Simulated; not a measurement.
# C on a two-dimensional sheet of NbSeS of the 1H type: a line through a two-coordinate scan, part 3 of 4

One line of a two-coordinate grid on C on a two-dimensional sheet of NbSeS of the 1H type (3 atoms of substrate and one adsorbate in a 1 × 1 cell): position of C4 along the long diagonal of the hexagonal surface cell, from above S2 is varied, at height of C4 above the plane of S2 = 0.84 Å.

DFT PBE+D3(BJ), scalar-relativistic, plane waves, PAW. Earlier steps stand in the parts before.

### 7 Grid point (3.90 Å, 0.84 Å)

Input file input.yaml:

```yaml
crystal:
  lattice:
    - [3.3773692121, 0.0, 0.0]
    - [-1.688684606, 2.9248875357, 0.0]
    - [0.0, 0.0, 20.2427109261]
  atoms:
    - { symbol: Nb, position: [0.0, 0.0, 0.2833078999] }
    - { symbol: S, position: [0.3333333333, 0.6666666667, 0.3577935264] }
    - { symbol: Se, position: [0.3333333333, 0.6666666667, 0.1976019919] }
    - { symbol: C, position: [1.0, 0.0, 0.3992899447], spin: 2.0 }
basis:
  ecutwfc: 420
kpoints:
  mp_grid: { grid: [9, 9, 1] }
hamiltonian:
  xc: pbe
  dispersion: d3bj
scf:
  occupations: { method: gaussian, width: 0.1 }
output:
  forces: true
  eigenvalues: true
  populations: true
magnetization:
  spin_polarized: true
efield:
  axis: 3
  dipole_correction: true
  ramp_width: 0.04
```

On the command line:

```console
$ dft run input.yaml --threads 1 --pin off --max-ram 3072MiB --backend cpu --events-out ev --progress --plain --runs-dir out
```

The log of the run:

```text
Warning: RAYON_NUM_THREADS=1 ignored (pool sized by the plan → 1); use --threads N
Engine: dft, x86_64-unknown-linux-gnu
Pseudopotentials: kind: paw
Pseudopotential: Nb, paw, valence charge 13, recommended cutoff 420 eV (normal), Nb.paw
Pseudopotential: S, paw, valence charge 6, recommended cutoff 420 eV (normal), S.paw
Pseudopotential: Se, paw, valence charge 16, recommended cutoff 420 eV (normal), Se.paw
Pseudopotential: C, paw, valence charge 4, recommended cutoff 420 eV (normal), C.paw
Functional definition: PBE
  parameter kappa = 0.804
  parameter beta = 0.06672455060314922
  exchange = pbe_x(kappa = kappa, mu = beta*pi^2/3)
  correlation = pbe_c(beta = beta)
Crystal: 4 atoms, lattice volume = 199.966 Å³
Basis set: ecut = 420 eV, 3919 PW (Γ), exchange–correlation on 48×48×288 points (8 copies of the dense FFT grid, shifted against one another)
Bands: 25, of which v1, the nominal top of the filled ones, is band 20 counted from 1 (19 counted from 0)
Symmetry: 6 space group operations
k-points: 12 of 81 (time reversal used)
Non-local potential: Nb, projectors of the file, l = 0: 3, l = 1: 2, l = 2: 2, l = 3: 1
Non-local potential: S, projectors of the file, l = 0: 2, l = 1: 2, l = 2: 2
Non-local potential: Se, projectors of the file, l = 0: 2, l = 1: 2, l = 2: 3, l = 3: 1
Non-local potential: C, projectors of the file, l = 0: 2, l = 1: 2, l = 2: 1
PAW form: soft (Blöchl's): semilocal exchange-correlation on the pseudo side does not see the compensation charge
PAW one-centre angular grid: Nb, 590 points (default); XC on 64 Gauss nodes
PAW one-centre angular grid: S, 110 points (default); XC on 64 Gauss nodes
PAW one-centre angular grid: Se, 590 points (default); XC on 64 Gauss nodes
PAW one-centre angular grid: C, 110 points (default); XC on 64 Gauss nodes
Initial density: superposition of atomic densities (neutral atoms: chi_scale 0, normalization atom)
Starting moments: Σ|m| = 2 μB on 1 of 4 sites
Initial wavefunctions: pseudopotential atomic-orbital guess
Functional: x = pbe(κ = 0.804, μ = 0.2195149727645171), c = pbe(β = 0.06672455060314922)
SCF iter   1: F=—  HF=-11173.745363 eV  |F-HF|=—  |Δ(HF+E_count)|=         —  Δρ=2.88e-2 (↑2.22e-2 ↓2.88e-2)  dr2=4.14e0  dr2_m=5.99e-1  M=0.760 μB ∫|m|=0.778 μB  β_m=0.48  ethr=3.10e-3  p=-0.000 e·Å  D=-7.64e-6 V/Å  ΔV_dip=0.00 eV  dr2_dipole=2.50e-2  V_vac-E_F(+/−)=5.26/5.26 eV  ⟨swp⟩=9.3  Hψ=3348  notcnv=0
Mixer restart at iter 1: flushing history
efield: sawtooth ramp at fractional position 0.7784 (placed from the atoms, in the widest stretch of the axis that holds none; the zero of the levels goes with the place), width 0.0400; the density the first Hamiltonian is built on has a dipole p = -0.000 e·Å; the dipole correction subtracts the counter field D = -7.64e-6 V/Å, which shifts the + side's vacuum level by +0.00 eV against the − side's; the planar-averaged density in the ramp window peaks in size at 8.8e-6 e/Å³
preconditioner: auto → LDOS  [metal: Δε(μ)=0.019 eV  Ē_g=9.204 eV  σ=0.100 eV  W_gap=0.11  n_scr=12 (ndim 8)  ℏωp=12.0 eV  f_vac=0.630  D(μ)=3.94/eV (n_scr^D=12)]
spin=Collinear: LDOS preconditioning applied to the charge; magnetization (m = ρ↑ − ρ↓) channel mixes plain (no charge-response kernel on spin).
SCF iter   2: F=—  HF=-11173.560290 eV  |F-HF|=—  |Δ(HF+E_count)|=   1.85e-1  Δρ=1.89e-2 (↑1.60e-2 ↓1.89e-2)  dr2=1.78e0  dr2_m=3.02e-1  M=0.487 μB ∫|m|=0.507 μB  β_m=0.56  ethr=3.10e-3  p=-0.012 e·Å  D=-1.07e-2 V/Å  ΔV_dip=0.22 eV  dr2_dipole=7.84e-3  V_vac-E_F(+/−)=5.25/5.03 eV  ⟨swp⟩=2.3  Hψ=1079  notcnv=0  defer=17
density mixer auto → msr1: a metal under ldos (density of states about μ 1.16 of a free-electron gas's, 12 screened modes)
SCF iter   3: F=—  HF=-11173.182796 eV  |F-HF|=—  |Δ(HF+E_count)|=   3.77e-1  Δρ=4.92e-3 (↑4.92e-3 ↓2.88e-3)  dr2=6.43e-2  dr2_m=1.18e-2  M=-0.066 μB ∫|m|=0.099 μB  β_m=0.67  ethr=3.10e-3  p=-0.035 e·Å  D=-3.13e-2 V/Å  ΔV_dip=0.63 eV  dr2_dipole=1.90e-3  V_vac-E_F(+/−)=5.48/4.85 eV  ⟨swp⟩=2.6  Hψ=1056  notcnv=0  defer=17
SCF iter   4: F=—  HF=-11173.141054 eV  |F-HF|=—  |Δ(HF+E_count)|=   4.17e-2  Δρ=1.50e-3 (↑1.50e-3 ↓1.07e-3)  dr2=1.78e-2  dr2_m=7.33e-4  M=-0.026 μB ∫|m|=0.041 μB  β_m=0.75  ethr=1.65e-4  p=-0.046 e·Å  D=-4.18e-2 V/Å  ΔV_dip=0.85 eV  dr2_dipole=1.67e-3  V_vac-E_F(+/−)=5.63/4.78 eV  ⟨swp⟩=2.2  Hψ=1089  notcnv=0  defer=12
SCF iter   5: F=—  HF=-11173.142320 eV  |F-HF|=—  |Δ(HF+E_count)|=   1.27e-3  Δρ=5.81e-4 (↑5.81e-4 ↓4.71e-4)  dr2=6.06e-3  dr2_m=1.60e-4  M=-0.030 μB ∫|m|=0.031 μB  β_m=0.87  ethr=4.56e-5  p=-0.053 e·Å  D=-4.76e-2 V/Å  ΔV_dip=0.96 eV  dr2_dipole=1.01e-3  V_vac-E_F(+/−)=5.73/4.77 eV  ⟨swp⟩=2.1  Hψ=803  notcnv=0  defer=12
SCF iter   6: F=—  HF=-11173.142542 eV  |F-HF|=—  |Δ(HF+E_count)|=   2.22e-4  Δρ=2.03e-4 (↑2.03e-4 ↓1.76e-4)  dr2=1.62e-3  dr2_m=3.28e-6  M=-0.036 μB ∫|m|=0.037 μB  β_m=0.81  ethr=1.56e-5  p=-0.054 e·Å  D=-4.93e-2 V/Å  ΔV_dip=1.00 eV  dr2_dipole=3.23e-4  V_vac-E_F(+/−)=5.76/4.76 eV  ⟨swp⟩=1.6  Hψ=677  notcnv=0  defer=12
SCF iter   7: F=—  HF=-11173.142452 eV  |F-HF|=—  |Δ(HF+E_count)|=   8.92e-5  Δρ=8.79e-5 (↑8.79e-5 ↓6.67e-5)  dr2=1.51e-4  dr2_m=5.04e-6  M=-0.043 μB ∫|m|=0.043 μB  β_m=0.83  ethr=4.16e-6  p=-0.055 e·Å  D=-5.01e-2 V/Å  ΔV_dip=1.02 eV  dr2_dipole=3.67e-5  V_vac-E_F(+/−)=5.77/4.76 eV  ⟨swp⟩=2.2  Hψ=783  notcnv=0  defer=12
SCF iter   8: F=—  HF=-11173.142441 eV  |F-HF|=—  |Δ(HF+E_count)|=   1.14e-5  Δρ=5.25e-5 (↑5.25e-5 ↓3.97e-5)  dr2=1.70e-5  dr2_m=2.49e-6  M=-0.047 μB ∫|m|=0.047 μB  β_m=0.91  ethr=3.88e-7  p=-0.056 e·Å  D=-5.06e-2 V/Å  ΔV_dip=1.02 eV  dr2_dipole=2.74e-6  V_vac-E_F(+/−)=5.78/4.75 eV  ⟨swp⟩=2.0  Hψ=744  notcnv=0  defer=12
SCF iter   9: F=—  HF=-11173.142448 eV  |F-HF|=—  |Δ(HF+E_count)|=   6.77e-6  Δρ=3.60e-5 (↑2.09e-5 ↓3.60e-5)  dr2=1.73e-6  dr2_m=1.32e-6  M=-0.051 μB ∫|m|=0.051 μB  β_m=0.87  ethr=4.36e-8  p=-0.056 e·Å  D=-5.08e-2 V/Å  ΔV_dip=1.03 eV  dr2_dipole=6.10e-8  V_vac-E_F(+/−)=5.78/4.75 eV  ⟨swp⟩=2.0  Hψ=837  notcnv=0  defer=12
SCF iter  10: F=—  HF=-11173.142449 eV  |F-HF|=—  |Δ(HF+E_count)|=   1.28e-6  Δρ=2.99e-5 (↑2.10e-5 ↓2.99e-5)  dr2=6.06e-7  dr2_m=1.12e-6  M=-0.054 μB ∫|m|=0.055 μB  β_m=0.94  ethr=4.43e-9  p=-0.056 e·Å  D=-5.07e-2 V/Å  ΔV_dip=1.03 eV  dr2_dipole=2.19e-8  V_vac-E_F(+/−)=5.78/4.75 eV  ⟨swp⟩=2.6  Hψ=1094  notcnv=0  defer=12
SCF iter  11: F=—  HF=-11173.142451 eV  |F-HF|=—  |Δ(HF+E_count)|=   2.09e-6  Δρ=2.86e-5 (↑2.61e-5 ↓2.86e-5)  dr2=2.18e-7  dr2_m=1.34e-6  M=-0.058 μB ∫|m|=0.059 μB  β_m=0.97  ethr=1.55e-9  p=-0.056 e·Å  D=-5.07e-2 V/Å  ΔV_dip=1.03 eV  dr2_dipole=3.51e-9  V_vac-E_F(+/−)=5.78/4.75 eV  ⟨swp⟩=3.0  Hψ=1232  notcnv=0  defer=12
SCF iter  12: F=—  HF=-11173.142458 eV  |F-HF|=—  |Δ(HF+E_count)|=   7.37e-6  Δρ=3.23e-5 (↑3.23e-5 ↓3.14e-5)  dr2=1.72e-7  dr2_m=1.83e-6  M=-0.073 μB ∫|m|=0.073 μB  β_m=0.57  ethr=5.60e-10  p=-0.056 e·Å  D=-5.07e-2 V/Å  ΔV_dip=1.03 eV  dr2_dipole=1.54e-9  V_vac-E_F(+/−)=5.78/4.75 eV  ⟨swp⟩=3.7  Hψ=1379  notcnv=0  defer=12
SCF iter  13: F=-11173.142471 eV  HF=-11173.142470 eV  |F-HF|=4.68e-7  |Δ(HF+E_count)|=   1.17e-5  Δρ=3.80e-5 (↑3.60e-5 ↓3.80e-5)  dr2=2.14e-7  dr2_m=2.48e-6  M=-0.092 μB ∫|m|=0.093 μB  β_m=0.37  ethr=4.41e-10  p=-0.056 e·Å  D=-5.07e-2 V/Å  ΔV_dip=1.03 eV  dr2_dipole=9.77e-10  V_vac-E_F(+/−)=5.78/4.75 eV  ⟨swp⟩=4.2  Hψ=1555  notcnv=0  defer=12
SCF iter  14: F=-11173.142488 eV  HF=-11173.142487 eV  |F-HF|=3.67e-7  |Δ(HF+E_count)|=   1.72e-5  Δρ=4.13e-5 (↑3.89e-5 ↓4.13e-5)  dr2=2.59e-7  dr2_m=2.91e-6  M=-0.117 μB ∫|m|=0.118 μB  β_m=0.41  ethr=4.41e-10  p=-0.056 e·Å  D=-5.07e-2 V/Å  ΔV_dip=1.03 eV  dr2_dipole=1.26e-8  V_vac-E_F(+/−)=5.78/4.75 eV  ⟨swp⟩=4.0  Hψ=1600  notcnv=0  defer=12
SCF iter  15: F=-11173.142517 eV  HF=-11173.142517 eV  |F-HF|=4.95e-7  |Δ(HF+E_count)|=   2.99e-5  Δρ=2.97e-5 (↑2.97e-5 ↓2.91e-5)  dr2=9.55e-7  dr2_m=1.45e-6  M=-0.165 μB ∫|m|=0.167 μB  β_m=0.81  ethr=4.41e-10  p=-0.056 e·Å  D=-5.08e-2 V/Å  ΔV_dip=1.03 eV  dr2_dipole=9.38e-8  V_vac-E_F(+/−)=5.78/4.75 eV  ⟨swp⟩=4.6  Hψ=1870  notcnv=0  defer=12
SCF iter  16: F=-11173.142520 eV  HF=-11173.142525 eV  |F-HF|=5.22e-6  |Δ(HF+E_count)|=   7.52e-6  Δρ=3.87e-5 (↑3.87e-5 ↓1.81e-5)  dr2=6.97e-6  dr2_m=6.76e-7  M=-0.191 μB ∫|m|=0.192 μB  β_m=0.30  ethr=4.41e-10  p=-0.056 e·Å  D=-5.08e-2 V/Å  ΔV_dip=1.03 eV  dr2_dipole=7.68e-7  V_vac-E_F(+/−)=5.78/4.76 eV  ⟨swp⟩=4.0  Hψ=1614  notcnv=0  defer=12
SCF iter  17: F=-11173.142507 eV  HF=-11173.142507 eV  |F-HF|=5.52e-7  |Δ(HF+E_count)|=   1.75e-5  Δρ=3.38e-5 (↑3.35e-5 ↓3.38e-5)  dr2=1.23e-6  dr2_m=1.97e-6  M=-0.147 μB ∫|m|=0.148 μB  β_m=0.23  ethr=4.41e-10  p=-0.056 e·Å  D=-5.08e-2 V/Å  ΔV_dip=1.03 eV  dr2_dipole=1.86e-7  V_vac-E_F(+/−)=5.78/4.75 eV  ⟨swp⟩=4.4  Hψ=1714  notcnv=0  defer=12  recentre
SCF iter  18: F=-11173.142513 eV  HF=-11173.142512 eV  |F-HF|=7.92e-7  |Δ(HF+E_count)|=   4.54e-6  Δρ=4.98e-5 (↑4.98e-5 ↓4.54e-5)  dr2=1.37e-6  dr2_m=3.88e-6  M=-0.230 μB ∫|m|=0.231 μB  β_m=0.53  ethr=4.41e-10  p=-0.056 e·Å  D=-5.08e-2 V/Å  ΔV_dip=1.03 eV  dr2_dipole=1.08e-7  V_vac-E_F(+/−)=5.79/4.76 eV  ⟨swp⟩=5.2  Hψ=2107  notcnv=0  defer=12  recentre
SCF iter  19: F=-11173.142524 eV  HF=-11173.142524 eV  |F-HF|=6.70e-8  |Δ(HF+E_count)|=   1.25e-5  Δρ=1.26e-5 (↑1.04e-5 ↓1.26e-5)  dr2=8.73e-8  dr2_m=2.33e-7  M=-0.185 μB ∫|m|=0.187 μB  β_m=0.64  ethr=4.41e-10  p=-0.056 e·Å  D=-5.08e-2 V/Å  ΔV_dip=1.03 eV  dr2_dipole=6.90e-9  V_vac-E_F(+/−)=5.78/4.76 eV  ⟨swp⟩=4.6  Hψ=1877  notcnv=0  defer=12
SCF iter  20: F=-11173.142524 eV  HF=-11173.142524 eV  |F-HF|=9.96e-8  |Δ(HF+E_count)|=   5.59e-8  Δρ=1.31e-5 (↑1.31e-5 ↓1.29e-5)  dr2=4.23e-8  dr2_m=3.00e-7  M=-0.208 μB ∫|m|=0.209 μB  β_m=0.82  ethr=2.24e-10  p=-0.056 e·Å  D=-5.08e-2 V/Å  ΔV_dip=1.03 eV  dr2_dipole=1.21e-9  V_vac-E_F(+/−)=5.79/4.76 eV  ⟨swp⟩=4.1  Hψ=1700  notcnv=0  defer=12
SCF iter  21: F=-11173.142525 eV  HF=-11173.142525 eV  |F-HF|=2.99e-8  |Δ(HF+E_count)|=   9.76e-7  Δρ=6.62e-6 (↑6.62e-6 ↓6.58e-6)  dr2=8.63e-9  dr2_m=7.76e-8  M=-0.203 μB ∫|m|=0.204 μB  β_m=0.76  ethr=1.08e-10  p=-0.056 e·Å  D=-5.08e-2 V/Å  ΔV_dip=1.03 eV  dr2_dipole=3.13e-10  V_vac-E_F(+/−)=5.79/4.76 eV  ⟨swp⟩=3.3  Hψ=1368  notcnv=0  defer=12
SCF iter  22: F=-11173.142526 eV  HF=-11173.142526 eV  |F-HF|=3.38e-9  |Δ(HF+E_count)|=   3.06e-7  Δρ=2.55e-6 (↑2.55e-6 ↓2.55e-6)  dr2=1.51e-9  dr2_m=1.17e-8  M=-0.199 μB ∫|m|=0.201 μB  β_m=0.74  ethr=2.21e-11  p=-0.056 e·Å  D=-5.08e-2 V/Å  ΔV_dip=1.03 eV  dr2_dipole=8.28e-11  V_vac-E_F(+/−)=5.78/4.76 eV  ⟨swp⟩=4.3  Hψ=1516  notcnv=0  defer=12
SCF iter  23: F=-11173.142526 eV  HF=-11173.142526 eV  |F-HF|=2.44e-10  |Δ(HF+E_count)|=   5.50e-8  Δρ=3.91e-7 (↑3.91e-7 ↓3.83e-7)  dr2=6.31e-11  dr2_m=2.65e-10  M=-0.198 μB ∫|m|=0.199 μB  β_m=0.72  ethr=3.87e-12  p=-0.056 e·Å  D=-5.08e-2 V/Å  ΔV_dip=1.03 eV  dr2_dipole=2.32e-12  V_vac-E_F(+/−)=5.78/4.76 eV  ⟨swp⟩=4.0  Hψ=1579  notcnv=0  defer=12
SCF iter  24: F=-11173.142526 eV  HF=-11173.142526 eV  |F-HF|=2.00e-11  |Δ(HF+E_count)|=   1.42e-9  Δρ=3.15e-8 (↑3.15e-8 ↓2.60e-8)  dr2=4.67e-12  dr2_m=1.13e-12  M=-0.197 μB ∫|m|=0.199 μB  ethr=1.00e-12  p=-0.056 e·Å  D=-5.08e-2 V/Å  ΔV_dip=1.03 eV  dr2_dipole=1.04e-14  V_vac-E_F(+/−)=5.78/4.76 eV  ⟨swp⟩=5.8  Hψ=2440  notcnv=0
SCF 1 converged in 24 iterations: F = -11173.142526 eV  dr2 = 4.67e-12
at 4 of the mixer's solves, the last at iteration 15, it left a direction of its history that read negative out of its fit and stepped the other way along it
SCF converged after 24 iterations
Magnetization: -0.1972 μB (19.4014 up, 19.5986 down)
Absolute magnetization: 0.1978 μB (∫|ρ↑−ρ↓|, with the PAW one-centre terms)
Spin contamination: 0.0003 ħ² per cell (⟨S²⟩ above its minimum at these occupations)
Per-site moments (μB) at R_I (Å): [(-0.031871759091052276, 0.9684637897705567), (-0.015365229488617004, 0.8758034235441131), (-0.014890821209860412, 1.076629324779191), (-0.060347605146963745, 0.8758034235441131)]
Free energy (F): -11173.142526 eV
Harris-Foulkes:  -11173.142526 eV  (|F-HF|=2.00e-11)
Internal energy: -11173.116530 eV  (E = F + TS)
E sigma→0 (E₀):  -11173.129528 eV
Entropy (-TS):   -0.025995 eV (-6.499 meV/atom)
Fermi energy:    0.352108 eV
Dipole field:    D = -0.050803 V/Å  (p = -0.056141 e·Å, saw-weighted, corrected)
Work function:   Φ+ = 5.7846 eV   Φ− = 4.7562 eV
Levels:          The Fermi level and band energies are counted from a zero that moves with the ramp; work functions are not
--- Per-component energies (eV) ---
  E_band       = -901.417509
  E_kinetic    = 701.665188
  E_local      = -29069.954181  (includes V_loc(G=0)·N_el)
  E_nonlocal   = -419.251739
  E_hartree    = 14120.950684
  E_xc         = -424.027538
  E_vxc        = -457.007154  (∫ρ·V_xc dr)
  E_paw        = -5682.300423  (= ΣΔE_a)
  E_vpaw       = 102.307534  (= ΣTr[D̂ρ^β])
  E_aug_tail   = -0.000564  (compensation charges beyond the density's cutoff)
  E_efield     = 0.001426  (sawtooth field / dipole correction)
  E_vefield    = -1.077814  (∫n·V_field dr)
  E_ewald      = 9600.983049
  E_disp       = -1.182432  (pairwise vdW)
  E_smearing   = -0.025995  (= −TS)
  E_closure    = -0.000000  (closes the sum)
  Σ components = -11173.142526   (vs F -11173.142526, Δ=0.00e0)
--- Forces (eV/Å), atoms counted from 1 ---
  atom   1  Nb    -0.00000000    -0.00000000    -1.28817625
  atom   2  S     -0.00000000    -0.00000000     1.54309540
  atom   3  Se     0.00000000    -0.00000000     0.09286617
  atom   4  C      0.00000000     0.00000000    -0.34778771
  max |Σ_I F_I| component: 2.39e-6 eV/Å
--- Band table (eV; the first three rows and the last of 24) ---
  k-point 0 ↑: bands = ["-55.2305", "-47.4912", "-47.4912", "-47.4581", "-47.4581", "-47.4450", "-31.4775", "-31.2029", "-31.2029", "-16.6904", "-13.6273", "-8.6157", "-4.7673", "-4.7673", "-3.9415", "-2.3734", "-1.9544", "-1.9544", "-0.9249", "0.4264", "0.4264", "1.8391", "1.8391", "2.1580", "3.3887"]
  k-point 1 ↑: bands = ["-55.2270", "-47.4912", "-47.4909", "-47.4582", "-47.4581", "-47.4448", "-31.4680", "-31.2443", "-31.2120", "-16.5426", "-13.5168", "-8.7156", "-5.4846", "-4.9347", "-3.7076", "-2.4158", "-1.8956", "-1.8703", "-1.2993", "0.3160", "0.4454", "1.9363", "2.2269", "2.5006", "3.0506"]
  k-point 2 ↑: bands = ["-55.2179", "-47.4911", "-47.4899", "-47.4584", "-47.4582", "-47.4443", "-31.4440", "-31.3475", "-31.2351", "-16.1249", "-13.2166", "-9.2732", "-6.1316", "-5.3198", "-3.7602", "-2.8521", "-2.2568", "-1.6959", "-1.5533", "0.2483", "0.4537", "2.3622", "2.9328", "3.0130", "3.2155"]
  k-point 11 ↓: bands = ["-55.2244", "-47.4928", "-47.4927", "-47.4612", "-47.4606", "-47.4451", "-31.5040", "-31.4501", "-31.4107", "-14.5973", "-12.3217", "-11.5144", "-7.8069", "-5.5784", "-4.4104", "-3.9236", "-2.6959", "-2.1646", "-0.8111", "0.3745", "0.8685", "2.5667", "3.3031", "4.2009", "4.3288"]
--- Löwdin populations: 4 sites ---
  site symbol       q [e]    m [muB]
     0     Nb     12.7929    -0.0550
     1      S      5.4421    -0.0203
     2     Se     16.0600    -0.0238
     3      C      4.4263    -0.0872
  spilling = 0.007145 (of n_electrons = 39.000000)
```

Wall time 23 s (1 thread of Intel Xeon Platinum 8488C (Sapphire Rapids), shared host); peak memory 0.54 GiB.

From the log: work function 5.78 eV (top face), 4.76 eV (bottom face); dipole along +c -0.056 e·Å per cell.

(Continued in part 4 of 4.)
